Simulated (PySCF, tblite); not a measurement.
**C4H10Ge2OSi: geometry, infrared bands and NMR shifts**

What infrared bands and NMR shifts should C4H10Ge2OSi (`CC(=O)C#[C][GeH2][GeH2][SiH3]`) show?

The runs use tblite 0.8.0 and PySCF 2.14.0, with density-fitted response routines of our own; the level of theory stands in each step. All values are computed, except where a source is named. Atoms are numbered from 0 throughout.

**1. The molecule as given**

18 atoms, charge 0, multiplicity 1; geometry from: force field or distance geometry start.

Bonds of the start (Å): C0–C1 1.50, C1–O2 1.26, C1–C3 1.46, C3–C4 1.22, C4–Ge5 1.89, Ge5–Ge6 2.38, Ge6–Si7 2.32, C0–H8 1.12, C0–H9 1.10, C0–H10 1.11, Ge5–H11 1.57, Ge5–H12 1.55, Ge6–H13 1.55, Ge6–H14 1.56, Si7–H15 1.47, Si7–H16 1.47, Si7–H17 1.45.

**2. Relaxing the molecule with GFN2-xTB**

What the job is given:

```
{"job": {"kind": "relax", "xc": "GFN2-xTB", "basis": "xTB"}, "charge": 0, "multiplicity": 1}
C     -4.321900     0.215700    -0.221600
C     -3.041000     0.991400    -0.307200
O     -3.015900     2.250800    -0.236000
C     -1.796600     0.246800    -0.448800
C     -0.773900    -0.401700    -0.558500
Ge     0.812700    -1.407300    -0.795600
Ge     2.484000    -0.495400     0.627700
Si     3.888800     0.906500    -0.567800
H     -4.013100    -0.859400    -0.245400
H     -4.971800     0.361800    -1.093900
H     -4.847400     0.360300     0.750500
H      0.591300    -2.911200    -0.391300
H      1.263300    -1.303700    -2.270900
H      3.359300    -1.679900     1.124300
H      1.904700     0.213700     1.896400
H      5.263900     0.843600    -0.065100
H      3.888400     0.433200    -1.956000
H      3.316500     2.241100    -0.517400
```

Launch:

```sh
$ OMP_NUM_THREADS=1 python probes_run.py task.json out
```

The driver reads the jobs from task.json and runs them one after another.

Log:

```text
step      E/eV     max force
  0    -631.72319    3.693
  1    -631.84523    3.848
  2    -631.95951    0.571
  3    -632.00636    0.458
  4    -632.07897    1.232
  5    -632.08672    2.101
  6    -632.11675    0.655
  7    -632.13815    0.411
  8    -632.14949    0.497
  9    -632.15996    0.335
 10    -632.16722    0.243
 11    -632.17227    0.184
 12    -632.17584    0.200
 13    -632.17967    0.161
 14    -632.18288    0.108
 15    -632.18502    0.099
 16    -632.18644    0.080
 17    -632.18768    0.097
 18    -632.18883    0.076
 19    -632.18967    0.067
 20    -632.19016    0.056
 21    -632.19054    0.043
 22    -632.19093    0.055
 23    -632.19137    0.066
 24    -632.19192    0.071
 25    -632.19261    0.074
 26    -632.19331    0.072
 27    -632.19387    0.056
 28    -632.19429    0.058
 29    -632.19471    0.054
 30    -632.19519    0.055
 31    -632.19563    0.052
 32    -632.19599    0.054
 33    -632.19633    0.056
 34    -632.19675    0.058
 35    -632.19724    0.063
 36    -632.19770    0.058
 37    -632.19807    0.053
 38    -632.19845    0.061
 39    -632.19895    0.068
 40    -632.19951    0.058
 41    -632.19998    0.044
 42    -632.20031    0.046
 43    -632.20060    0.055
 44    -632.20095    0.061
 45    -632.20133    0.074
 46    -632.20169    0.059
 47    -632.20198    0.039
 48    -632.20223    0.042
 49    -632.20242    0.038
 50    -632.20256    0.043
 51    -632.20270    0.032
 52    -632.20286    0.050
 53    -632.20307    0.058
 54    -632.20326    0.043
 55    -632.20337    0.029
 56    -632.20344    0.030
 57    -632.20350    0.029
 58    -632.20358    0.034
 59    -632.20370    0.041
 60    -632.20384    0.036
 61    -632.20394    0.022
 62    -632.20399    0.018
 63    -632.20403    0.016
 64    -632.20409    0.025
 65    -632.20416    0.035
 66    -632.20427    0.041
 67    -632.20437    0.032
 68    -632.20444    0.020
 69    -632.20448    0.016
 70    -632.20451    0.017
 71    -632.20455    0.020
 72    -632.20459    0.018
 73    -632.20462    0.021
 74    -632.20465    0.023
 75    -632.20469    0.023
 76    -632.20475    0.023
 77    -632.20481    0.022
 78    -632.20486    0.014
 79    -632.20489    0.011
 80    -632.20492    0.011
 81    -632.20495    0.020
 82    -632.20502    0.032
 83    -632.20515    0.047
 84    -632.20539    0.066
 85    -632.20568    0.067
 86    -632.20600    0.044
 87    -632.20625    0.038
 88    -632.20645    0.040
 89    -632.20673    0.059
 90    -632.20723    0.102
 91    -632.20692    0.178
 92    -632.20822    0.071
 93    -632.20883    0.045
 94    -632.20041    0.442
 95    -632.20945    0.055
 96    -632.20980    0.048
 97    -632.19313    0.603
 98    -632.21032    0.044
 99    -632.21072    0.044
100    -632.19932    0.535
101    -632.21157    0.044
102    -632.21215    0.044
103    -632.21119    0.287
104    -632.21351    0.061
105    -632.21404    0.075
106    -632.21536    0.183
107    -632.21647    0.118
108    -632.21868    0.062
109    -632.21958    0.076
110    -632.22051    0.126
111    -632.22126    0.170
112    -632.22280    0.115
113    -632.22399    0.095
114    -632.22448    0.102
115    -632.22503    0.085
116    -632.22602    0.091
117    -632.22717    0.105
118    -632.22838    0.081
119    -632.22935    0.123
120    -632.22961    0.108
121    -632.23032    0.050
122    -632.23052    0.048
123    -632.23086    0.050
124    -632.23168    0.077
125    -632.23203    0.062
126    -632.23243    0.057
127    -632.23266    0.029
128    -632.23282    0.050
129    -632.23298    0.033
130    -632.23315    0.030
131    -632.23328    0.031
132    -632.23347    0.036
133    -632.23367    0.042
134    -632.23389    0.031
135    -632.23407    0.027
136    -632.23415    0.024
137    -632.23422    0.022
138    -632.23427    0.020
139    -632.23437    0.018
140    -632.23442    0.021
141    -632.23450    0.018
142    -632.23454    0.013
143    -632.23458    0.012
144    -632.23460    0.012
145    -632.23463    0.012
146    -632.23467    0.017
147    -632.23471    0.021
148    -632.23475    0.018
149    -632.23480    0.011
150    -632.23483    0.015
151    -632.23486    0.014
152    -632.23489    0.011
153    -632.23493    0.010
```

Relaxation path: (not every step is listed)

| step | energy from step 0 (eV) | largest force (eV/Å) |
| --- | --- | --- |
| 0 | 0.0000 | 3.6928 |
| 1 | -0.1220 | 3.8476 |
| 2 | -0.2363 | 0.5710 |
| 3 | -0.2832 | 0.4582 |
| 4 | -0.3558 | 1.2317 |
| 5 | -0.3635 | 2.1014 |
| 6 | -0.3936 | 0.6552 |
| 7 | -0.4150 | 0.4111 |
| 8 | -0.4263 | 0.4968 |
| 22 | -0.4677 | 0.0549 |
| 36 | -0.4745 | 0.0579 |
| 50 | -0.4794 | 0.0427 |
| 64 | -0.4809 | 0.0249 |
| 78 | -0.4817 | 0.0145 |
| 92 | -0.4850 | 0.0712 |
| 106 | -0.4922 | 0.1831 |
| 120 | -0.5064 | 0.1081 |
| 134 | -0.5107 | 0.0309 |
| 148 | -0.5116 | 0.0176 |
| 149 | -0.5116 | 0.0113 |
| 150 | -0.5116 | 0.0146 |
| 151 | -0.5117 | 0.0144 |
| 152 | -0.5117 | 0.0108 |
| 153 | -0.5117 | 0.0097 |

Close pairs (by a distance rule), those that changed most:

| bond | before (Å) | after (Å) | change (Å) |
| --- | --- | --- | --- |
| Ge5–H11 | 1.573 | 1.513 | -0.060 |
| C1–O2 | 1.262 | 1.208 | -0.054 |
| Ge6–H14 | 1.565 | 1.515 | -0.050 |
| Ge6–H13 | 1.554 | 1.518 | -0.036 |
| Ge6–Si7 | 2.317 | 2.351 | +0.034 |
| Ge5–H12 | 1.546 | 1.512 | -0.034 |
| C0–H8 | 1.119 | 1.089 | -0.030 |
| C0–H10 | 1.114 | 1.087 | -0.028 |

The final coordinates are the input of the step that follows.

**3. Vibrational analysis with GFN2-xTB**

What the job is given:

```
{"job": {"kind": "ir", "xc": "GFN2-xTB", "basis": "xTB"}, "charge": 0, "multiplicity": 1}
C     -4.218124     0.263325    -0.148255
C     -2.920403     1.027805    -0.240747
O     -2.832580     2.228243    -0.139634
C     -1.779603     0.177121    -0.458229
C     -0.815875    -0.530748    -0.647543
Ge     0.769240    -1.571751    -0.844387
Ge     2.565401    -0.626344     0.440194
Si     3.843301     1.101500    -0.513952
H     -4.172606    -0.421015     0.697414
H     -4.359020    -0.330037    -1.049728
H     -5.048365     0.953256    -0.021295
H      0.326533    -2.976394    -0.498191
H      0.977313    -1.600626    -2.341886
H      3.397275    -1.814624     0.888874
H      1.921756    -0.242488     1.756426
H      5.085706     1.267467     0.239763
H      4.169304     0.753486    -1.898841
H      3.081986     2.348140    -0.496398
```

Log:

```text
mode    cm-1     km/mol
  1      -9.4      0.78
  2      10.7      5.66
  3      13.9      0.64
  4      33.0      0.52
  5      62.1      1.35
  6      82.4      2.50
  7      93.6      1.03
  8     117.5      2.07
  9     203.0      4.55
 10     229.1     14.29
 11     249.4     12.95
 12     271.4      4.36
 13     296.0      9.12
 14     326.6     21.26
 15     361.9     13.58
 16     458.8      9.13
 17     467.7     21.91
 18     469.2     13.34
 19     568.1    146.09
 20     572.8    733.03
 21     592.8     19.69
 22     610.1     51.08
 23     636.2    252.00
 24     687.3    162.65
 25     771.5    218.84
 26     777.2    271.93
 27     779.5    220.87
 28     838.8    299.97
 29     859.2      9.06
 30     885.7    148.16
 31     980.7     30.25
 32     984.7     29.04
 33    1176.0    291.79
 34    1363.6     28.91
 35    1448.5     13.46
 36    1449.2     10.00
 37    1733.6    371.13
 38    1836.8    325.77
 39    1867.0    289.76
 40    1912.3    592.95
 41    1928.2    639.71
 42    2240.6     47.49
 43    2242.9    213.87
 44    2260.2    283.38
 45    2278.6    301.31
 46    3021.6      8.48
 47    3030.9      4.18
 48    3054.7     17.72
```

Which atoms move in the most intense modes:

| cm⁻¹ | km/mol | atoms |
| --- | --- | --- |
| 573 | 733.0 | H14 40 %, H12 17 %, C1 10 % |
| 839 | 300.0 | H12 46 %, H11 43 % |
| 1176 | 291.8 | C1 60 %, H10 15 %, C0 12 % |
| 1734 | 371.1 | C1 61 %, O2 37 % |
| 1837 | 325.8 | H13 60 %, H14 31 % |
| 1912 | 593.0 | H14 66 %, H13 30 % |
| 1928 | 639.7 | H12 59 %, H11 38 % |
| 2279 | 301.3 | H17 92 % |

**4. Shielding tensors: PBE0/pcSseg-1**

The job, as its differences from that of step 3:

```diff
@@ -1,2 +1,2 @@
-{"job": {"kind": "ir", "xc": "GFN2-xTB", "basis": "xTB"}, "charge": 0, "multiplicity": 1}
+{"job": {"kind": "nmr", "xc": "PBE0", "basis": "pcSseg-1"}, "charge": 0, "multiplicity": 1}
 C     -4.218124     0.263325    -0.148255
```

Level: GIAO PBE0/pcSseg-1 NMR shielding, non-relativistic, gas phase.

Log:

```text
coarse grid: 71864 points
cycle   1  E = -4675.4980146619  dE = -4.797e-01  |g| = 1.420e+00  |ddm| = 4.367e+00
cycle   2  E = -4675.0531276693  dE =  4.449e-01  |g| = 2.013e+00  |ddm| = 3.433e+00
cycle   3  E = -4675.6429055374  dE = -5.898e-01  |g| = 5.714e-01  |ddm| = 2.930e+00
cycle   4  E = -4675.7031381236  dE = -6.023e-02  |g| = 9.897e-02  |ddm| = 5.724e-01
cycle   5  E = -4675.7043754829  dE = -1.237e-03  |g| = 2.353e-02  |ddm| = 1.077e-01
cycle   6  E = -4675.7044415561  dE = -6.607e-05  |g| = 1.645e-02  |ddm| = 3.120e-02
cycle   7  E = -4675.7045060266  dE = -6.447e-05  |g| = 4.242e-03  |ddm| = 1.348e-02
cycle   8  E = -4675.7045104065  dE = -4.380e-06  |g| = 9.594e-04  |ddm| = 4.440e-03
final grid: 147768 points
cycle   9  E = -4675.7045210891  dE =  4.825e-07  |g| = 1.868e-03  |ddm| = 3.624e-03
cycle  10  E = -4675.7045185569  dE =  2.532e-06  |g| = 3.969e-03  |ddm| = 5.636e-03
cycle  11  E = -4675.7045218003  dE = -3.243e-06  |g| = 2.566e-04  |ddm| = 3.887e-03
cycle  12  E = -4675.7045218147  dE = -1.444e-08  |g| = 6.435e-05  |ddm| = 2.243e-04
cycle  13  E = -4675.7045218157  dE = -9.750e-10  |g| = 1.103e-05  |ddm| = 4.959e-05
converged SCF energy = -4675.7045218157

GIAO shielding tensors (ppm)
atom      isotropic    diamagn.    paramagn.     s11        s22        s33       span
  0 C      150.404     255.495    -105.091    125.785    132.519    192.907     67.122
  1 C       -0.470     246.096    -246.566   -101.905     -0.413    100.909    202.814
  2 O     -369.169     402.023    -771.192   -986.635   -471.993    351.120   1337.755
  3 C       74.617     270.124    -195.507    -32.137    -15.311    271.298    303.435
  4 C       86.873     272.854    -185.981      7.376     29.922    223.323    215.948
  5 Ge    1604.869    2756.099   -1151.230   1538.278   1613.259   1663.070    124.792
  6 Ge    1708.775    2759.101   -1050.327   1684.536   1696.235   1745.553     61.017
  7 Si     456.913     879.618    -422.704    448.113    455.270    467.357     19.243
  8 H       29.279      30.274      -0.995     26.220     29.659     31.956      5.736
  9 H       29.270      28.814       0.455     26.091     29.720     31.998      5.907
 10 H       29.638      26.923       2.715     26.437     27.389     35.090      8.653
 11 H       27.246      29.231      -1.984     19.669     22.423     39.647     19.978
 12 H       27.410      29.469      -2.059     20.702     22.440     39.088     18.386
 13 H       28.261      29.880      -1.619     20.773     23.044     40.968     20.195
 14 H       28.201      31.272      -3.071     21.114     23.449     40.040     18.926
 15 H       27.899      27.680       0.219     23.711     25.283     34.702     10.991
 16 H       27.976      28.055      -0.079     23.743     26.308     33.877     10.134
 17 H       27.824      28.634      -0.810     23.617     26.053     33.803     10.186
```

It took 2.4 min on 1 thread of Arm Neoverse N1, shared host; peak memory 1.1 GiB.

The references, computed at this level on geometries of the same kind, shield at (ppm): 1H TMS 31.72, 13C TMS 186.9, 29Si TMS 349.2, 17O H2O 336.1, 73Ge GeMe4 1331. Their shielding less the atom's gives the shift. The references are single molecules in the gas phase, so shifts against H2O, NH3, PH3, H3PO4 or CFCl3 are not on the usual liquid scales and can be off by tens of ppm. Atoms listed in one row are averaged.

| atoms | environment | σ (ppm) | δ (ppm) |
| --- | --- | --- | --- |
| C1 | carbonyl carbon of an ynone | -0.5 | 187.4 |
| C3 | alkyne carbon | 74.6 | 112.3 |
| C4 | alkyne carbon | 86.9 | 100.1 |
| C0 | methyl carbon α to a carbonyl | 150.4 | 36.5 |
| H11, H12 | hydrogen on a germanium bonded to C, Ge | 27.33 | 4.39 |
| H15, H16, H17 | hydrogen on a silicon bonded to Ge | 27.90 | 3.82 |
| H13, H14 | hydrogen on a germanium bonded to Ge, Si | 28.23 | 3.49 |
| H8, H9, H10 | hydrogen on a methyl carbon α to a carbonyl | 29.40 | 2.32 |
| O2 | ketone oxygen | -369.2 | 705.2 |
| Ge5 | germanium bonded to C, Ge, 2 H | 1605 | -274 |
| Ge6 | germanium bonded to Ge, Si, 2 H | 1709 | -378 |
| Si7 | silicon bonded to Ge, 3 H | 456.9 | -107.8 |

The run also stored atomic charges by several schemes (e):

| atoms | Mulliken | IAO | Hirshfeld | ESP fit |
| --- | --- | --- | --- | --- |
| C0 | -0.28 | -0.47 | -0.12 | -0.69 |
| C1 | 0.15 | 0.38 | 0.17 | 0.85 |
| O2 | -0.34 | -0.39 | -0.23 | -0.51 |
| C3 | -0.05 | -0.08 | -0.05 | -0.34 |
| C4 | -0.31 | -0.26 | -0.14 | -0.09 |
| Ge5 | 0.32 | 0.41 | 0.26 | 0.26 |
| Ge6 | -0.28 | 0.08 | 0.16 | 0.05 |
| Si7 | 0.41 | 0.34 | 0.24 | 0.25 |

Mayer bond orders: C0–C1 1.03, C1–O2 1.99, C1–C3 0.94, C3–C4 2.64, C4–Ge5 0.78, Ge5–Ge6 0.91, Ge6–Si7 0.88.

Orbitals, density, ELF and potential are computed afterwards from the orbital file.

Frontier orbitals at PBE0/pcSseg-1, with the share of their density that lies nearest to each atom:

| orbital | energy (eV) | lies on |
| --- | --- | --- |
| HOMO | -7.68 | O2 65 %; C3 10 %; C0 7 % |
| LUMO | -1.73 | C1, C4 about 24 % each; O2 22 %; C3 11 % |

ELF in a plane through or near 9 of the atoms.

Ten even steps from '0' (0.00) to '9' (1.00):
```
0000000000000000000000000000
0000000000000000000000000000
0000000000000000000000000000
0000000153000000000000000000
0000002899700000145541000000
0001214999910000388884000000
0006874899700000175661010000
0028992636100011017720797000
0017974715100046572375999000
0001331387410268228772785000
0000003563563664854068720000
0000001234741283872047610000
0000000124727367641001100000
0000000111423231110000000000
0000000000158991000000000000
0000000000079995000000000000
0000000000059993000000000000
0000000000003510000000000000
0000000000000000000000000000
0000000000000000000000000000
```
The map spans 15.3 Å across and 11.2 Å up, centred on the molecule. Atoms in the plane (x, y in Å): C0 (4.2, 0.2), C1 (2.9, 1.0), O2 (2.9, 2.2), C3 (1.8, 0.1), C4 (0.8, -0.6), Ge5 (-0.8, -1.6), Si7 (-3.8, 1.2), H11 (-0.4, -3.0), H17 (-3.0, 2.4).

On the surface of density 0.002 e/bohr³ the electrostatic potential runs from -1.67 V near O2 to 1.19 V near Ge5.

**5. Results**

| quantity | value |
| --- | --- |
| strongest single infrared mode (GFN2-xTB) | 573 cm⁻¹, 733 km/mol |
| zero-point energy (GFN2-xTB) | 67.4 kcal/mol |
| 13C shifts against TMS (PBE0/pcSseg-1) | 187.4, 112.3, 100.1, 36.5 ppm |
| 1H shifts against TMS (PBE0/pcSseg-1, means over atoms taken as alike) | 4.39, 3.82, 3.49, 2.32 ppm |
| 17O shifts against H2O (PBE0/pcSseg-1) | 705.2 ppm |
| 73Ge shifts against GeMe4 (PBE0/pcSseg-1) | -274, -378 ppm |
| 29Si shifts against TMS (PBE0/pcSseg-1) | -107.8 ppm |
| surface potential, least and greatest | -1.67 V and 1.19 V |

The optimisation took 153 steps and gained 0.512 eV; among the close pairs (by a distance rule), Ge5–H11 changed most, from 1.573 to 1.513 Å. The lowest mode is slightly imaginary (9i cm⁻¹), a soft motion within the noise of the Hessian, so the minimum is not strictly shown. The strongest single mode, at 573 cm⁻¹, is spread over many atoms; the largest shares are those of H14, H12. Unscaled tight-binding wavenumbers are off by several per cent, some by more. Its intensities can rank the bands wrongly. At PBE0/pcSseg-1: Shielding is most anisotropic at O2 (span 1338 ppm, paramagnetic term -771 ppm). At PBE0/pcSseg-1, counted by nearest atom on the grid, the HOMO lies on O2 65 %; C3 10 %, the LUMO on C1, C4 about 24 % each; O2 22 %. Spin-orbit coupling is left out, which matters for shieldings and couplings at and beside the heavy atoms.
